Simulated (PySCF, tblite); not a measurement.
# C₄H₉BrOSi: geometry, infrared bands and NMR shifts

Wanted: the infrared bands and NMR shifts of C₄H₉BrOSi (`Br[SiH]1CCOCC1`), by calculation.

Programs: tblite 0.8.0 and PySCF 2.14.0, with density-fitted response routines of our own. Each step states its level of theory. These are calculated values for one molecule in the gas phase, unless marked as measured. Atoms count from 0, in the outputs and in this text.

## (1) The molecule as given

16 atoms, charge 0, multiplicity 1; geometry from: force field or distance geometry start.

Bonds of the start (Å): Br0–Si1 2.25, Si1–C2 1.86, C2–C3 1.54, C3–O4 1.39, O4–C5 1.38, C5–C6 1.52, C6–Si1 1.88, Si1–H7 1.45, C2–H8 1.12, C2–H9 1.11, C3–H10 1.11, C3–H11 1.12, C5–H12 1.13, C5–H13 1.11, C6–H14 1.09, C6–H15 1.12.

## (2) Geometry optimisation with GFN2-xTB

The job: settings as JSON, then the geometry in Å.

```
{"job": {"kind": "relax", "xc": "GFN2-xTB", "basis": "xTB"}, "charge": 0, "multiplicity": 1}
Br     0.317300    -0.150400     2.723600
Si    -0.054800    -1.183900     0.761300
C     -1.534600    -0.385800    -0.031400
C     -1.100600     1.065900    -0.283000
O     -0.003100     1.081100    -1.136200
C      1.196100     0.795600    -0.507200
C      1.389300    -0.707500    -0.351500
H     -0.169200    -2.627400     0.887000
H     -1.697900    -0.809900    -1.055500
H     -2.447800    -0.445400     0.602500
H     -1.944700     1.659600    -0.692000
H     -0.815500     1.461800     0.729700
H      1.173600     1.180800     0.553700
H      2.075800     1.197800    -1.042500
H      1.243800    -1.192800    -1.315300
H      2.364600    -0.930700     0.145300
```

Launch:

```bash
OMP_NUM_THREADS=1 python probes_run.py task.json out
```

One launch serves the whole session: the jobs run in the order shown.

The log of the run:

```text
step      E/eV     max force
  0    -627.40260    1.485
  1    -627.55039    0.780
  2    -627.62756    0.619
  3    -627.69930    0.625
  4    -627.75389    0.503
  5    -627.78333    0.336
  6    -627.80352    0.317
  7    -627.82242    0.359
  8    -627.83651    0.275
  9    -627.84765    0.224
 10    -627.85788    0.206
 11    -627.86689    0.269
 12    -627.87358    0.216
 13    -627.87749    0.128
 14    -627.87982    0.146
 15    -627.88183    0.136
 16    -627.88366    0.113
 17    -627.88527    0.098
 18    -627.88664    0.097
 19    -627.88778    0.083
 20    -627.88881    0.096
 21    -627.89003    0.129
 22    -627.89170    0.192
 23    -627.89376    0.198
 24    -627.89569    0.143
 25    -627.89708    0.104
 26    -627.89808    0.110
 27    -627.89901    0.101
 28    -627.89999    0.077
 29    -627.90092    0.068
 30    -627.90178    0.100
 31    -627.90268    0.131
 32    -627.90370    0.117
 33    -627.90475    0.109
 34    -627.90565    0.102
 35    -627.90635    0.065
 36    -627.90697    0.066
 37    -627.90763    0.071
 38    -627.90834    0.070
 39    -627.90903    0.061
 40    -627.90950    0.048
 41    -627.90977    0.031
 42    -627.90994    0.036
 43    -627.91007    0.033
 44    -627.91020    0.027
 45    -627.91029    0.023
 46    -627.91038    0.023
 47    -627.91047    0.027
 48    -627.91058    0.022
 49    -627.91065    0.017
 50    -627.91069    0.015
 51    -627.91072    0.016
 52    -627.91075    0.019
 53    -627.91079    0.018
 54    -627.91082    0.010
```

The steps of the relaxation: (not every step is listed)

| step | energy from step 0 (eV) | largest force (eV/Å) |
| --- | --- | --- |
| 0 | 0.0000 | 1.4847 |
| 1 | -0.1478 | 0.7801 |
| 2 | -0.2250 | 0.6187 |
| 3 | -0.2967 | 0.6252 |
| 4 | -0.3513 | 0.5029 |
| 5 | -0.3807 | 0.3360 |
| 6 | -0.4009 | 0.3165 |
| 7 | -0.4198 | 0.3592 |
| 8 | -0.4339 | 0.2754 |
| 12 | -0.4710 | 0.2160 |
| 16 | -0.4811 | 0.1129 |
| 20 | -0.4862 | 0.0961 |
| 24 | -0.4931 | 0.1427 |
| 28 | -0.4974 | 0.0772 |
| 32 | -0.5011 | 0.1173 |
| 36 | -0.5044 | 0.0665 |
| 40 | -0.5069 | 0.0483 |
| 44 | -0.5076 | 0.0271 |
| 48 | -0.5080 | 0.0220 |
| 49 | -0.5081 | 0.0171 |
| 50 | -0.5081 | 0.0148 |
| 51 | -0.5081 | 0.0159 |
| 52 | -0.5082 | 0.0186 |
| 53 | -0.5082 | 0.0177 |
| 54 | -0.5082 | 0.0096 |

Close pairs (by a distance rule), those that changed most:

| bond | before (Å) | after (Å) | change (Å) |
| --- | --- | --- | --- |
| Si1–C2 | 1.859 | 1.896 | +0.037 |
| C2–H8 | 1.120 | 1.090 | -0.030 |
| C5–H12 | 1.129 | 1.102 | -0.027 |
| C6–H15 | 1.117 | 1.090 | -0.027 |
| O4–C5 | 1.384 | 1.408 | +0.025 |
| C2–H9 | 1.113 | 1.090 | -0.023 |
| C3–H11 | 1.124 | 1.102 | -0.023 |
| C3–O4 | 1.390 | 1.408 | +0.018 |

The next job starts from the end point, and lists it.

## (3) Vibrational analysis with GFN2-xTB

The job: settings as JSON, then the geometry in Å.

```
{"job": {"kind": "ir", "xc": "GFN2-xTB", "basis": "xTB"}, "charge": 0, "multiplicity": 1}
Br     0.209367    -0.659748     2.861544
Si    -0.065999    -1.293756     0.739979
C     -1.551557    -0.346773     0.040440
C     -1.112568     1.079543    -0.309089
O      0.004195     1.129021    -1.165933
C      1.232242     0.828201    -0.545392
C      1.420440    -0.664760    -0.253548
H     -0.217198    -2.741768     0.775476
H     -1.909463    -0.835284    -0.866138
H     -2.388988    -0.297680     0.736734
H     -1.909646     1.598139    -0.848956
H     -0.900416     1.640951     0.614618
H      1.330757     1.404915     0.387905
H      1.998033     1.175085    -1.244883
H      1.485070    -1.201027    -1.200586
H      2.368133    -0.806114     0.266419
```

The log of the run:

```text
mode    cm-1     km/mol
  1      58.5      7.47
  2     111.2     10.37
  3     158.0      1.47
  4     211.7      1.24
  5     322.5     45.28
  6     384.6      2.22
  7     399.6      5.17
  8     400.2     13.07
  9     541.0      2.90
 10     588.1     76.01
 11     629.2    134.47
 12     706.8     16.77
 13     708.6    137.71
 14     798.5    103.73
 15     814.3    124.82
 16     893.8     63.92
 17     952.5      5.76
 18     988.5     19.35
 19    1005.1     57.29
 20    1051.7     52.42
 21    1095.5     55.57
 22    1143.6      5.76
 23    1152.9     24.22
 24    1196.2     22.90
 25    1248.1     30.75
 26    1287.7      0.09
 27    1305.4      7.80
 28    1339.8     14.29
 29    1350.9     17.59
 30    1457.1     11.50
 31    1460.3      0.46
 32    1475.0      1.97
 33    1479.6      4.27
 34    2321.4    301.35
 35    2858.8     79.80
 36    2859.2     31.62
 37    2960.7     43.69
 38    2962.3     37.81
 39    2981.8      6.15
 40    2983.5     72.30
 41    2992.2     16.98
 42    2994.1     14.90
```

The strongest bands and the atoms that carry them (share of the mass-weighted mode):

| cm⁻¹ | km/mol | atoms |
| --- | --- | --- |
| 588 | 76.0 | H7 88 % |
| 629 | 134.5 | H7 84 % |
| 709 | 137.7 | Si1 26 %, C6 23 %, C2 21 % |
| 798 | 103.7 | Si1 26 %, C6 19 %, C2 19 %, H15 12 % |
| 814 | 124.8 | C2 17 %, C6 16 %, O4 14 %, H9 13 % |
| 2321 | 301.4 | H7 97 % |
| 2859 | 79.8 | H11 88 % |
| 2984 | 72.3 | H15 39 %, H9 35 %, H14 10 % |

## (4) Shielding tensors: PBE0/pcSseg-1

Same as in step 3 but for these lines:

```diff
@@ -1,2 +1,2 @@
-{"job": {"kind": "ir", "xc": "GFN2-xTB", "basis": "xTB"}, "charge": 0, "multiplicity": 1}
+{"job": {"kind": "nmr", "xc": "PBE0", "basis": "pcSseg-1"}, "charge": 0, "multiplicity": 1}
 Br     0.209367    -0.659748     2.861544
```

Level: GIAO PBE0/pcSseg-1 NMR shielding, non-relativistic, gas phase.

The log of the run:

```text
coarse grid: 61896 points
cycle   1  E = -3095.6831358732  dE = -4.044e-01  |g| = 8.992e-01  |ddm| = 3.716e+00
cycle   2  E = -3095.6330774012  dE =  5.006e-02  |g| = 8.684e-01  |ddm| = 1.270e+00
cycle   3  E = -3095.7556562875  dE = -1.226e-01  |g| = 2.471e-01  |ddm| = 9.685e-01
cycle   4  E = -3095.7655061085  dE = -9.850e-03  |g| = 5.048e-02  |ddm| = 1.969e-01
cycle   5  E = -3095.7659607267  dE = -4.546e-04  |g| = 1.444e-02  |ddm| = 4.874e-02
cycle   6  E = -3095.7660079261  dE = -4.720e-05  |g| = 2.331e-03  |ddm| = 1.382e-02
cycle   7  E = -3095.7660090706  dE = -1.144e-06  |g| = 9.353e-04  |ddm| = 3.660e-03
final grid: 129392 points
cycle   8  E = -3095.7660870024  dE =  2.144e-08  |g| = 1.088e-03  |ddm| = 2.894e-03
cycle   9  E = -3095.7660868361  dE =  1.663e-07  |g| = 1.353e-03  |ddm| = 3.006e-03
cycle  10  E = -3095.7660873209  dE = -4.848e-07  |g| = 8.038e-05  |ddm| = 1.648e-03
cycle  11  E = -3095.7660873221  dE = -1.273e-09  |g| = 9.281e-06  |ddm| = 7.620e-05
cycle  12  E = -3095.7660873222  dE = -2.910e-11  |g| = 6.495e-06  |ddm| = 1.676e-05
converged SCF energy = -3095.7660873222

GIAO shielding tensors (ppm)
atom      isotropic    diamagn.    paramagn.     s11        s22        s33       span
  0 Br    2738.632    3125.102    -386.470   2513.112   2835.243   2867.541    354.429
  1 Si     344.911     877.380    -532.469    290.430    349.281    395.023    104.593
  2 C      166.803     253.748     -86.944    156.761    166.163    177.485     20.724
  3 C      117.788     244.600    -126.812     87.224     96.239    169.903     82.679
  4 O      281.753     396.278    -114.524    233.450    289.475    322.335     88.886
  5 C      117.751     244.546    -126.795     87.228     96.160    169.866     82.637
  6 C      166.839     253.778     -86.939    156.880    166.284    177.351     20.471
  7 H       26.244      27.347      -1.102     21.281     24.493     32.960     11.679
  8 H       30.419      30.743      -0.324     26.485     27.798     36.975     10.490
  9 H       30.973      30.008       0.965     26.487     29.188     37.244     10.757
 10 H       27.265      29.018      -1.753     21.837     26.704     33.255     11.419
 11 H       27.910      30.369      -2.459     23.884     28.276     31.570      7.686
 12 H       27.909      30.354      -2.446     23.883     28.246     31.596      7.713
 13 H       27.263      29.005      -1.742     21.834     26.701     33.255     11.422
 14 H       30.422      30.747      -0.325     26.479     27.807     36.980     10.501
 15 H       30.972      30.006       0.966     26.493     29.184     37.239     10.746
```

Run time: 63 s. Hardware: 1 thread of Arm Neoverse N1, shared host; peak memory 0.93 GiB.

Shifts follow as δ = σ(reference) − σ, with reference shieldings (ppm) from runs at the same level and on the same kind of geometry: 1H TMS 31.72, 13C TMS 186.9, 29Si TMS 349.2, 17O H2O 336.1, 79Br HBr 2622. The references are single molecules in the gas phase, so shifts against H2O, NH3, PH3, H3PO4 or CFCl3 are not on the usual liquid scales and can be off by tens of ppm. Atoms listed in one row are averaged.

| atoms | environment | σ (ppm) | δ (ppm) | δ scaled to CDCl3 |
| --- | --- | --- | --- | --- |
| C3, C5 | sp3 CH2 bonded to O | 117.8 | 69.2 | 65.6 |
| C2, C6 | sp3 CH2 bonded to Si | 166.8 | 20.1 | 17.7 |
| H7 | hydrogen on a silicon bonded to 2 C, Br, in a 6-membered ring | 26.24 | 5.47 | – |
| H10, H13 | hydrogen on an sp3 CH2 bonded to O | 27.26 | 4.45 | 4.30 |
| H11, H12 | hydrogen on an sp3 CH2 bonded to O | 27.91 | 3.81 | 3.70 |
| H8, H14 | hydrogen on an sp3 CH2 bonded to Si | 30.42 | 1.30 | 1.33 |
| H9, H15 | hydrogen on an sp3 CH2 bonded to Si | 30.97 | 0.74 | 0.81 |
| Br0 | bromine bonded to Si | 2739 | -117 | – |
| Si1 | silicon bonded to 2 C, Br, H, in a 6-membered ring | 344.9 | 4.2 | – |
| O4 | ether oxygen | 281.8 | 54.3 | – |

The scaled column applies a straight-line fit of computed shieldings to shifts measured in CDCl3, with any fitted terms for Cl, Br or S neighbours (root-mean-square error 0.16 ppm for H, 1.9 ppm for C).

Charges from the same density, by scheme (e):

| atoms | Mulliken | IAO | Hirshfeld | ESP fit |
| --- | --- | --- | --- | --- |
| Br0 | -0.40 | -0.29 | -0.13 | -0.17 |
| Si1 | 0.90 | 0.86 | 0.36 | 0.24 |
| C2, C6 | -0.55 | -0.57 | -0.17 | -0.19 |
| C3, C5 | 0.04 | -0.05 | 0.00 | 0.14 |
| O4 | -0.51 | -0.40 | -0.15 | -0.41 |

Mayer bond orders: Br0–Si1 0.90, Si1–C2 0.91, C2–C3 1.03, C3–O4 0.93, O4–C5 0.93, C5–C6 1.03, C6–Si1 0.91.

Ring of atoms Si1, C2, C3, O4, C5, C6: NICS(0) -1.5, NICS(1) -1.6, NICS(1)zz 3.2 ppm (means of both faces).

## (5) What came out

```
                                                               quantity                             value
                              strongest single infrared mode (GFN2-xTB)             2321 cm⁻¹, 301 km/mol
                                           zero-point energy (GFN2-xTB)                     78.1 kcal/mol
13C shifts against TMS (PBE0/pcSseg-1, means over atoms taken as alike)                    69.2, 20.1 ppm
 1H shifts against TMS (PBE0/pcSseg-1, means over atoms taken as alike)  5.47, 4.45, 3.81, 1.30, 0.74 ppm
                                79Br shifts against HBr (PBE0/pcSseg-1)                          -117 ppm
                                29Si shifts against TMS (PBE0/pcSseg-1)                           4.2 ppm
                                 17O shifts against H2O (PBE0/pcSseg-1)                          54.3 ppm
```

**Reading.** Over 54 steps the energy fell by 0.508 eV; of the close pairs, Si1–C2 changed most, 1.859 to 1.896 Å. All 42 modes are real, so the xTB geometry is a minimum. The strongest single mode, at 2321 cm⁻¹, moves mainly H7. Unscaled tight-binding wavenumbers are off by several per cent, some by more. Its intensities can rank the bands wrongly. At PBE0/pcSseg-1: The widest tensor belongs to Br0: span 354 ppm, with a paramagnetic part of -386 ppm. Spin-orbit coupling is left out, which matters for shieldings and couplings at and beside the heavy atoms.
